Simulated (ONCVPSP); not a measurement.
# Au: generating and testing an ONCV potential

Aim: build the potential from the settings below, then test how well it stands in for the atom: other configurations, scattering, ghost states and the plane-wave cutoff that it needs.

Method: ONCVPSP 4.0.1, PBEsol, scalar-relativistic.

### 1 The design

Typed settings, in words:

* element: gold (Au, Z = 79)
* type: optimised norm-conserving Vanderbilt (ONCV)
* frozen core: [Kr] 4d10
* valence charge: 33
* reference configuration: 4f14 5s2 5p6 5d10 6s1
* partial waves: 5s+6s: rc 1.60 bohr, ncon 5, nbas 9, qcut 6.4 1/bohr, 2 projectors; 5p: rc 1.85 bohr, ncon 5, nbas 8, qcut 9.1 1/bohr, 2 projectors, debl 1.6 Ha; 5d: rc 2.30 bohr, ncon 4, nbas 9, qcut 5.4 1/bohr, 2 projectors, debl 1.9 Ha; 4f: rc 0.60 bohr, ncon 5, nbas 9, qcut 33.3 1/bohr, 2 projectors, debl 2.9 Ha
* local potential: polynomial inside 0.50 bohr (lpopt 5, dvloc0 -1 Ha)
* core correction: polynomial model core, fcfact 0.65

The outer shells as boxes (Hund's rule for the drawing; the calculation is spin-unpolarised):

```
[Kr] core
4d [↑↓][↑↓][↑↓][↑↓][↑↓]
4f [↑↓][↑↓][↑↓][↑↓][↑↓][↑↓][↑↓]
5s [↑↓]
5p [↑↓][↑↓][↑↓]
5d [↑↓][↑↓][↑↓][↑↓][↑↓]
6s [↑ ]
```

An earlier all-electron run gives the scale for the radii.

All-electron outer shells of the reference configuration (PBEsol, scalar-relativistic, ld1.x):

```tsv
shell	level (eV)	outermost node (bohr)	outermost maximum (bohr)
4d	-325.75	0.20	0.41
5s	-108.44	0.48	0.84
4f	-81.19	–	0.37
5p	-59.80	0.52	0.96
5d	-6.90	0.56	1.21
6s	-5.80	1.11	2.32
6p	-0.70	1.32	3.55
```

### 2 Generation

The input, Au.dat:

```
# ATOM AND REFERENCE CONFIGURATION
# atsym  z   nc   nv     iexc    psfile
  Au 79.00    9    5  -116133      upf
#
#   n    l    f
    1    0    2.00
    2    0    2.00
    2    1    6.00
    3    0    2.00
    3    1    6.00
    3    2   10.00
    4    0    2.00
    4    1    6.00
    4    2   10.00
    4    3   14.00
    5    0    2.00
    5    1    6.00
    5    2   10.00
    6    0    1.00
#
# PSEUDOPOTENTIAL AND OPTIMIZATION
# lmax
    3
#
#   l,   rc,      ep,       ncon, nbas, qcut
    0    1.60    0.00    5    9    6.40
    1    1.85    0.00    5    8    9.10
    2    2.30    0.00    4    9    5.40
    3    0.60    0.00    5    9   33.30
#
# LOCAL POTENTIAL
# lloc, lpopt,  rc(5),   dvloc0
    4    5    0.50   -1.00
#
# VANDERBILT-KLEINMAN-BYLANDER PROJECTORs
# l, nproj, debl
    0    2    2.80
    1    2    1.60
    2    2    1.90
    3    2    2.90
#
# MODEL CORE CHARGE
# icmod, fcfact, rcfact
    1    0.65    0.00
#
# LOG DERIVATIVE ANALYSIS
# epsh1, epsh2, depsh
   -5.00    5.00    0.04
#
# OUTPUT GRID
# rlmax, drl
    6.00    0.01
#
# TEST CONFIGURATIONS
# ncnf
    4
# nvcnf
#   n    l    f
    5
    4    3   14.00
    5    0    2.00
    5    1    6.00
    5    2   10.00
    6    0    0.00
#
    5
    4    3   14.00
    5    0    2.00
    5    1    6.00
    5    2    9.00
    6    0    0.00
#
    5
    4    3   14.00
    5    0    2.00
    5    1    6.00
    5    2    8.00
    6    0    0.00
#
    5
    4    3   14.00
    5    0    1.00
    5    1    6.00
    5    2   10.00
    6    0    1.00
#
```

Started as:

```
$ oncvpsp.x < Au.dat > Au.out
```

The output, Au.out (without the consistency checks and plot data):

```text
ONCVPSP  (Optimized Norm-Conservinng Vanderbilt PSeudopotential)
scalar-relativistic version 4.0.1

#   n    l    f        energy (Ha)
    1    0    2.00    -2.9678793E+03
    2    0    2.00    -5.2365390E+02
    2    1    6.00    -4.5268954E+02
    3    0    2.00    -1.2358815E+02
    3    1    6.00    -1.0301015E+02
    3    2   10.00    -8.1038059E+01
    4    0    2.00    -2.6811814E+01
    4    1    6.00    -2.0064979E+01
    4    2   10.00    -1.1971054E+01
    4    3   14.00    -2.9837621E+00
    5    0    2.00    -3.9850031E+00
    5    1    6.00    -2.1977889E+00
    5    2   10.00    -2.5363718E-01
    6    0    1.00    -2.1316589E-01

Reference configufation results
  iterations    25
  all-electron total energy (Ha)   -1.90066135D+04

Begin loop to  construct optimized pseudo wave functions
and semi-local pseudopoentials for all angular momenta

Calculating optimized projector #   1

 for l=   0

    Fraction of norm inside rc  0.973282
    Optimizing pswf for qcut=   6.40 a_B^-1,  ecut=  20.47 Ha
    Residual kinetic energy error=  9.90D-04 Ha

    Energy error per electron        Cutoff
         Ha          eV             Ha
         0.01000     0.27211       14.75
         0.00100     0.02721       20.66
         0.00010     0.00272       80.63
         0.00001     0.00027       94.38

Calculating optimized projector #   2

 for l=   0

    Fraction of norm inside rc  0.080060
    Optimizing pswf for qcut=   6.40 a_B^-1,  ecut=  20.47 Ha
    Residual kinetic energy error=  5.93D-04 Ha

    Energy error per electron        Cutoff
         Ha          eV             Ha
         0.01000     0.27211       11.23
         0.00100     0.02721       19.11
         0.00010     0.00272       50.08
         0.00001     0.00027      101.62

WARNING wellstate: negative energy specified for n= 6 l=  1
WARNING scattering state with energy  0.25000000
WARNING will be used for the first projector

   Wellstate for l =  1  n =  6
     eigenvalue =   0.2500
     asymptotic potential =   0.7500
     half-point radius =  3.4304

Calculating optimized projector #   1

 for l=   1

    Fraction of norm inside rc  0.965654
    Optimizing pswf for qcut=   9.10 a_B^-1,  ecut=  41.36 Ha
    Residual kinetic energy error=  2.21D-07 Ha

    Energy error per electron        Cutoff
         Ha          eV             Ha
         0.01000     0.27211       11.71
         0.00100     0.02721       24.14
         0.00010     0.00272       30.81
         0.00001     0.00027       35.34

Calculating optimized projector #   2

 for l=   1

    Fraction of norm inside rc  0.115854
    Optimizing pswf for qcut=   9.10 a_B^-1,  ecut=  41.36 Ha
    Residual kinetic energy error=  2.25D-07 Ha

    Energy error per electron        Cutoff
         Ha          eV             Ha
         0.01000     0.27211       10.05
         0.00100     0.02721       19.73
         0.00010     0.00272       29.47
         0.00001     0.00027       34.83

   Wellstate for l =  2  n =  7
     eigenvalue =   1.6464
     asymptotic potential =   2.1464
     half-point radius =  4.4191

Calculating optimized projector #   1

 for l=   2

    Fraction of norm inside rc  0.850471
    Optimizing pswf for qcut=   5.40 a_B^-1,  ecut=  14.60 Ha
    Residual kinetic energy error=  2.39D-04 Ha

    Energy error per electron        Cutoff
         Ha          eV             Ha
         0.01000     0.27211       10.90
         0.00100     0.02721       13.27
         0.00010     0.00272       22.79
         0.00001     0.00027       57.18

Calculating optimized projector #   2

 for l=   2

    Fraction of norm inside rc  0.176115
    Optimizing pswf for qcut=   5.40 a_B^-1,  ecut=  14.60 Ha
    Residual kinetic energy error=  8.58D-04 Ha

    Energy error per electron        Cutoff
         Ha          eV             Ha
         0.01000     0.27211       11.64
         0.00100     0.02721       14.44
         0.00010     0.00272       33.30
         0.00001     0.00027       69.63

WARNING wellstate: negative energy specified for n= 5 l=  3
WARNING scattering state with energy  0.25000000
WARNING will be used for the first projector

   Wellstate for l =  3  n =  5
     eigenvalue =   0.2500
     asymptotic potential =   0.7500
     half-point radius = 12.7543

Calculating optimized projector #   1

 for l=   3

    Fraction of norm inside rc  0.732786
    Optimizing pswf for qcut=  33.30 a_B^-1,  ecut= 554.44 Ha
    Residual kinetic energy error=  4.27D-07 Ha

    Energy error per electron        Cutoff
         Ha          eV             Ha
         0.01000     0.27211      380.97
         0.00100     0.02721      437.70
         0.00010     0.00272      480.12
         0.00001     0.00027      515.59

Calculating optimized projector #   2

 for l=   3

    Fraction of norm inside rc  0.000039
    Optimizing pswf for qcut=  33.30 a_B^-1,  ecut= 554.44 Ha
    Residual kinetic energy error=  8.10D-11 Ha

    Energy error per electron        Cutoff
         Ha          eV             Ha
         0.01000     0.27211        0.84
         0.00100     0.02721      102.28
         0.00010     0.00272      222.25
         0.00001     0.00027      311.00

Construct Vanderbilt / Kleinmman-Bylander projectors

B matrix Hermiticity error, ll=   0
   1   2    6.5449E-04

  Orthonormal projector coefficients  5.2353E+01  3.1128E+00

B matrix Hermiticity error, ll=   1
   1   2    3.9967E-04

  Orthonormal projector coefficients  3.1973E+01  1.6251E+00

B matrix Hermiticity error, ll=   2
   1   2   -2.0391E-04

  Orthonormal projector coefficients  1.6073E+01 -1.5577E+00

B matrix Hermiticity error, ll=   3
   1   2    4.1659E-05

  Orthonormal projector coefficients -6.1102E+01 -1.5136E+01

Model core correction analysis
  based on d2Exc/dn_idn_j

d2excae - all-electron derivatives

   -3.028881D-02   -1.123305D-02   -7.721587D-03   -3.032825D-03
   -7.814088D-04
   -1.123295D-02   -2.896500D-02   -2.490439D-02   -1.236926D-02
   -1.532079D-03
   -7.721565D-03   -2.490496D-02   -2.419654D-02   -1.501819D-02
   -2.069581D-03
   -3.033429D-03   -1.238273D-02   -1.507093D-02   -1.522967D-02
   -5.105926D-03
   -7.830564D-04   -1.568351D-03   -2.235572D-03   -5.725663D-03
   -5.234355D-03

d2excps - pseudofunction derivatives with no core correction

   -5.889607D-02   -2.177876D-02   -1.185272D-02   -2.396626D-03
   -1.595884D-03
   -2.177890D-02   -2.718428D-02   -2.456832D-02   -1.095053D-02
   -1.468574D-03
   -1.185276D-02   -2.456881D-02   -2.493447D-02   -1.443917D-02
   -2.018500D-03
   -2.397238D-03   -1.096396D-02   -1.449187D-02   -1.628374D-02
   -5.196018D-03
   -1.597550D-03   -1.504841D-03   -2.184450D-03   -5.815776D-03
   -5.194622D-03

rms 2nd derivative error    6.593491E-03

Polynomial model core charge

d2excps - pseudofunction derivatives with core correction

   -3.348263D-02   -1.445015D-02   -8.803020D-03   -2.063257D-03
   -9.843458D-04
   -1.445011D-02   -2.329893D-02   -2.213349D-02   -1.056258D-02
   -1.196845D-03
   -8.803000D-03   -2.213395D-02   -2.329971D-02   -1.416592D-02
   -1.858347D-03
   -2.063860D-03   -1.057598D-02   -1.421861D-02   -1.625946D-02
   -5.172976D-03
   -9.859915D-04   -1.233089D-03   -2.024293D-03   -5.792733D-03
   -5.175137D-03

rms 2nd derivative error    1.927020E-03

Pseudoatom total energy -575.650675

Diagnostic tests using Vanderbilt-Kleinman-Bylander pseudopotentials
  1 or more projectors used as specified by nproj input data

   l    rcore       rmatch      e in        delta e   norm test  slope test

   0   1.6037727   1.6524667  -3.9850031   0.0000046   1.0002806   1.0002569
   0   1.6037727   1.6524667  -0.2131659   0.0000045   1.0000465   1.0000369

   1   1.8513748   1.9075865  -2.1977889   0.0000040   1.0002211   1.0002147
   1   1.8513748   1.9075865   0.2500000   0.0000176   1.0002297   1.0002297

   2   2.3100407   2.3801786  -0.2536372  -0.0000017   1.0000988   1.0001031
   2   2.3100407   2.3801786   1.6463628   0.0000221   1.0001280   1.0001280

   3   0.6012761   0.6195322  -2.9837621  -0.0001227   1.0008336   1.0006819
   3   0.6012761   0.6195322   0.2500000  -0.0007775   1.0014210   1.0014210

 Testing for bound ghosts
   n   l    E NL Schr. Eq   E Basis Diag.   E Cutoff

       0                      -42.860091    136.71  WARNING - GHOST(-)
   1   0       -3.984999       -3.984967    136.71
   2   0       -0.213161       -0.168079    136.71

       1                      -20.922025     89.03  WARNING - GHOST(-)
   2   1       -2.197785       -2.197757     89.03

       2                       -5.775811     83.21  WARNING - GHOST(-)
   3   2       -0.253639       -0.253463     83.21

   4   3       -2.983885       -2.976874   1365.21

 Testing for highly-localized positive-energy ghosts
       l    <radius>/rc     E Basis Diag.   E Cutoff

       0        0.779065        5.242568    136.71  WARNING - GHOST(+)

Test configuration 0

   n   l     f        eae           eps        diff
   1   0  2.0000-2967.87929313
   2   0  2.0000 -523.65389639
   2   1  6.0000 -452.68954439
   3   0  2.0000 -123.58814889
   3   1  6.0000 -103.01015261
   3   2 10.0000  -81.03805884
   4   0  2.0000  -26.81181353
   4   1  6.0000  -20.06497950
   4   2 10.0000  -11.97105379
   4   3 14.0000   -2.98376205   -2.98388475   -1.23D-04
   5   0  2.0000   -3.98500307   -3.98499851    4.57D-06
   5   1  6.0000   -2.19778891   -2.19778488    4.03D-06
   5   2 10.0000   -0.25363718   -0.25363887   -1.69D-06
   6   0  1.0000   -0.21316589   -0.21316143    4.46D-06

    Total energies and differences
      AE_ref= -1.90066135D+04  AE_tst= -1.90066135D+04  dif=  0.00D+00
      PS_ref= -5.75650675D+02  PS_tst= -5.75650675D+02  dif=  6.23D-11
      PSP excitation error= -6.23D-11

Test configuration 1

   n   l     f        eae           eps        diff
   1   0  2.0000-2968.19186770
   2   0  2.0000 -523.96352820
   2   1  6.0000 -452.99923747
   3   0  2.0000 -123.89856650
   3   1  6.0000 -103.32057636
   3   2 10.0000  -81.34820191
   4   0  2.0000  -27.12275875
   4   1  6.0000  -20.37592034
   4   2 10.0000  -12.28190891
   4   3 14.0000   -3.29472662   -3.30322712   -8.50D-03
   5   0  2.0000   -4.29779288   -4.30076326   -2.97D-03
   5   1  6.0000   -2.51251097   -2.51375784   -1.25D-03
   5   2 10.0000   -0.56436091   -0.56489657   -5.36D-04

    Total energies and differences
      AE_ref= -1.90066135D+04  AE_tst= -1.90062666D+04  dif=  3.47D-01
      PS_ref= -5.75650675D+02  PS_tst= -5.75303742D+02  dif=  3.47D-01
      PSP excitation error= -3.44D-05

Test configuration 2

   n   l     f        eae           eps        diff
   1   0  2.0000-2968.67960484
   2   0  2.0000 -524.45262004
   2   1  6.0000 -453.48829451
   3   0  2.0000 -124.38663604
   3   1  6.0000 -103.80863860
   3   2 10.0000  -81.83650116
   4   0  2.0000  -27.61023358
   4   1  6.0000  -20.86335774
   4   2 10.0000  -12.76933960
   4   3 14.0000   -3.78179931   -3.78458365   -2.78D-03
   5   0  2.0000   -4.78016823   -4.78056085   -3.93D-04
   5   1  6.0000   -2.98853861   -2.98842840    1.10D-04
   5   2  9.0000   -1.00563950   -1.00459562    1.04D-03

    Total energies and differences
      AE_ref= -1.90066135D+04  AE_tst= -1.90054861D+04  dif=  1.13D+00
      PS_ref= -5.75650675D+02  PS_tst= -5.74523203D+02  dif=  1.13D+00
      PSP excitation error= -7.92D-05

Test configuration 3

   n   l     f        eae           eps        diff
   1   0  2.0000-2969.23033793
   2   0  2.0000 -525.00515045
   2   1  6.0000 -454.04082582
   3   0  2.0000 -124.93669936
   3   1  6.0000 -104.35869064
   3   2 10.0000  -82.38703151
   4   0  2.0000  -28.15866384
   4   1  6.0000  -21.41165217
   4   2 10.0000  -13.31753002
   4   3 14.0000   -4.32919148   -4.32108349    8.11D-03
   5   0  2.0000   -5.31829178   -5.31336144    4.93D-03
   5   1  6.0000   -3.51711138   -3.51347444    3.64D-03
   5   2  8.0000   -1.49416441   -1.48888308    5.28D-03

    Total energies and differences
      AE_ref= -1.90066135D+04  AE_tst= -1.90042400D+04  dif=  2.37D+00
      PS_ref= -5.75650675D+02  PS_tst= -5.73279749D+02  dif=  2.37D+00
      PSP excitation error=  2.55D-03

Test configuration 4

   n   l     f        eae           eps        diff
   1   0  2.0000-2968.50604746
   2   0  2.0000 -524.25260741
   2   1  6.0000 -453.28929927
   3   0  2.0000 -124.18044500
   3   1  6.0000 -103.60251943
   3   2 10.0000  -81.62976079
   4   0  2.0000  -27.40308121
   4   1  6.0000  -20.65560139
   4   2 10.0000  -12.55963085
   4   3 14.0000   -3.56638080   -3.64111964   -7.47D-02
   5   0  1.0000   -4.51195474   -4.55057226   -3.86D-02
   5   1  6.0000   -2.70079787   -2.72249077   -2.17D-02
   5   2 10.0000   -0.69031054   -0.68711547    3.20D-03
   6   0  1.0000   -0.53471017   -0.53779405   -3.08D-03

    Total energies and differences
      AE_ref= -1.90066135D+04  AE_tst= -1.90023758D+04  dif=  4.24D+00
      PS_ref= -5.75650675D+02  PS_tst= -5.71390559D+02  dif=  4.26D+00
      PSP excitation error= -2.24D-02
```

It took 5.1 s on 1 thread, shared host.

The projector energies used in the p channel were -2.198, 0.250 Ha; the program set a typed value aside. The projector energies used in the f channel were -2.984, 0.250 Ha; the program set a typed value aside.

All-electron and pseudo partial waves u(r) = r·R(r), from the program's wave files:

```tsv
r (bohr)	5p AE	5p PS	5d AE	5d PS
0.115	0.3722	0.0369	0.2700	0.0027
0.230	-0.1561	0.1439	-0.1648	0.0207
0.345	-0.6114	0.3081	-0.4105	0.0655
0.460	-0.2756	0.5063	-0.2629	0.1423
0.575	0.2986	0.7093	0.0411	0.2498
0.690	0.7640	0.8864	0.3401	0.3800
0.805	1.0333	1.0122	0.5724	0.5200
0.920	1.1319	1.0717	0.7279	0.6537
1.035	1.1132	1.0636	0.8168	0.7658
1.150	1.0266	0.9992	0.8550	0.8452
1.265	0.9083	0.8974	0.8576	0.8871
1.380	0.7813	0.7784	0.8368	0.8927
1.495	0.6588	0.6583	0.8013	0.8670
1.610	0.5475	0.5474	0.7576	0.8177
1.725	0.4502	0.4501	0.7098	0.7542
1.840	0.3672	0.3671	0.6608	0.6865
1.955	0.2976	0.2976	0.6123	0.6231
2.070	0.2401	0.2401	0.5656	0.5682
2.185	0.1930	0.1929	0.5211	0.5213
2.300	0.1546	0.1546	0.4793	0.4792
2.415	0.1236	0.1235	0.4403	0.4402
2.530	0.0985	0.0985	0.4040	0.4040
2.645	0.0784	0.0784	0.3705	0.3705
2.760	0.0624	0.0623	0.3396	0.3395
2.875	0.0495	0.0495	0.3111	0.3111
2.990	0.0393	0.0393	0.2849	0.2849
```

Densities times 4π (e/bohr³); a dash where the program caps the true core:

```tsv
r (bohr)	pseudo valence	true core	model core
0.115	29.87	–	605.3
0.345	287.2	449.5	390.6
0.575	74.26	81.52	80.99
0.805	28.24	6.81	6.81
1.035	15.75	0.5	0.5
1.265	9.056	0.03712	0.03712
1.495	4.874	0.002851	0.002851
1.725	2.486	0.0002259	0.0002259
1.955	1.274	1.856e-05	1.856e-05
2.185	0.7115	1.561e-06	1.561e-06
2.415	0.4244	1e-07	1e-07
2.645	0.2608	0	0
2.875	0.1637	0	0
```

### 3 Transferability, from the output's test configurations

Energies count from the reference configuration 4f14 5s2 5p6 5d10 6s1; the error is all-electron less pseudo.

| valence configuration | charge | ΔE all-electron (eV) | error AE − PS (meV) |
| --- | --- | --- | --- |
| 4f14 5s2 5p6 5d10 6s0 | +1 | 9.440 | -0.9 |
| 4f14 5s2 5p6 5d9 6s0 | +2 | 30.678 | -2.2 |
| 4f14 5s2 5p6 5d8 6s0 | +3 | 64.586 | +69 |
| 4f14 5s1 5p6 5d10 6s1 | +1 | 115.314 | -610 |

### 4 Scattering by logarithmic derivatives

Taken from the files of the generation run. The phase is arctan(r·R′/R) of the radial function R, unwrapped, with energies in Ha. A pole is an energy at which the radial function vanishes at the test radius. The pseudo phase is shifted by a multiple of π to meet the all-electron one at the reference energy. Levels narrower than the energy grid can be missing from the poles. The last column is the largest difference on the grid between −0.5 and +0.5 Ha.

| channel | radius (bohr) | reference (Ha) | poles AE | poles PS | window around the reference with phases within 0.05 rad (Ha) | largest difference near zero (rad) |
| --- | --- | --- | --- | --- | --- | --- |
| s | 1.62 | -0.21 | -3.68 | -3.68, 4.68 | below 4.4 | 0.000 |
| p | 1.87 | -2.20 | -1.95 | -1.95 | the whole range | 0.000 |
| d | 2.34 | -0.25 | 0.03, 4.11 | 0.04, 4.23 | the whole range | 0.001 |
| f | 0.61 | -2.98 | 3.35 | 3.35 | the whole range | 0.000 |

Phases (rad) along the scan:

```tsv
E (Ha)	d AE	d PS	s AE	s PS
-4.96	1.413	1.414	1.045	1.045
-4.48	1.404	1.404	0.320	0.320
-4.00	1.392	1.393	-1.350	-1.350
-3.52	1.378	1.378	-1.625	-1.625
-3.04	1.359	1.360	-1.727	-1.727
-2.56	1.335	1.335	-1.794	-1.794
-2.08	1.299	1.299	-1.855	-1.856
-1.60	1.240	1.241	-1.924	-1.924
-1.12	1.114	1.115	-2.013	-2.013
-0.64	0.536	0.538	-2.142	-2.142
-0.16	-1.382	-1.382	-2.355	-2.355
0.32	-1.729	-1.728	-2.736	-2.736
0.80	-1.972	-1.970	-3.319	-3.322
1.28	-2.562	-2.561	-3.843	-3.848
1.76	-3.884	-3.884	-4.151	-4.157
2.24	-4.369	-4.368	-4.325	-4.332
2.72	-4.533	-4.530	-4.431	-4.441
3.20	-4.617	-4.613	-4.503	-4.516
3.68	-4.673	-4.666	-4.555	-4.574
4.16	-4.717	-4.707	-4.595	-4.626
4.64	-4.759	-4.743	-4.627	-4.700
```

### 5 Convergence and ghost test

From the same output: the cutoffs (Ha) at which the residual kinetic energy of the hardest occupied pseudo-wave falls to 1 and 0.1 mHa per electron are 438 Ha and 480 Ha.

The program's own ghost test: GHOST(-) flagged for s at -1166.3 eV, p at -569.3 eV, d at -157.2 eV; GHOST(+) flagged for s at 142.7 eV.

Cutoff (Ha) at which the first wave of each channel reaches a given error (Ha per electron):

```tsv
error	s	p	d	f
1.0e-02	14.8	11.7	10.9	381.0
3.2e-03	17.5	14.9	12.1	409.9
1.0e-03	20.7	24.1	13.3	437.7
3.2e-04	50.8	27.9	14.5	459.2
1.0e-04	80.6	30.8	22.8	480.1
3.2e-05	88.7	33.2	50.5	497.8
1.0e-05	94.4	35.3	57.2	515.6
```

### 6 What came out

| quantity | value |
| --- | --- |
| cutoffs for 1 and 0.1 mHa per electron, occupied waves | 438 Ha and 480 Ha |
| bound ghosts | s at -1166.28 eV, p at -569.32 eV, d at -157.17 eV |
| GHOST(+) flags | s at 143 eV |
| largest test error (AE − PS) | -610 meV, for 4f14 5s1 5p6 5d10 6s1 |
| largest phase difference near zero energy, channels read | 0.001 rad |
| rms error of d²Exc/dn², without and with the model core | 6.59 and 1.93 mHa |
| projector energies reset by the program | p: -2.198, 0.250 Ha; f: -2.984, 0.250 Ha |

What this shows: A bound ghost (s, p, d) makes it unfit for use: electrons can fall into a state that the atom doesn't have. Close by lies the frozen 4p level (-546.0 eV). By total energies transferability is poor: the largest error is 610 meV on 115.3 eV, for 4f14 5s1 5p6 5d10 6s1. That test lies far up in energy; among those under 40 eV, nearer to bonding, the largest error is 2.2 meV. By its cutoff, 438 Ha for the looser tolerance, it is very hard. At the looser tolerance the 4f wave is the slowest; 5p needs 24 Ha. Near zero energy the phases of the channels with partial waves agree within 0.001 rad. The program also flags highly localised states, GHOST(+) (s).
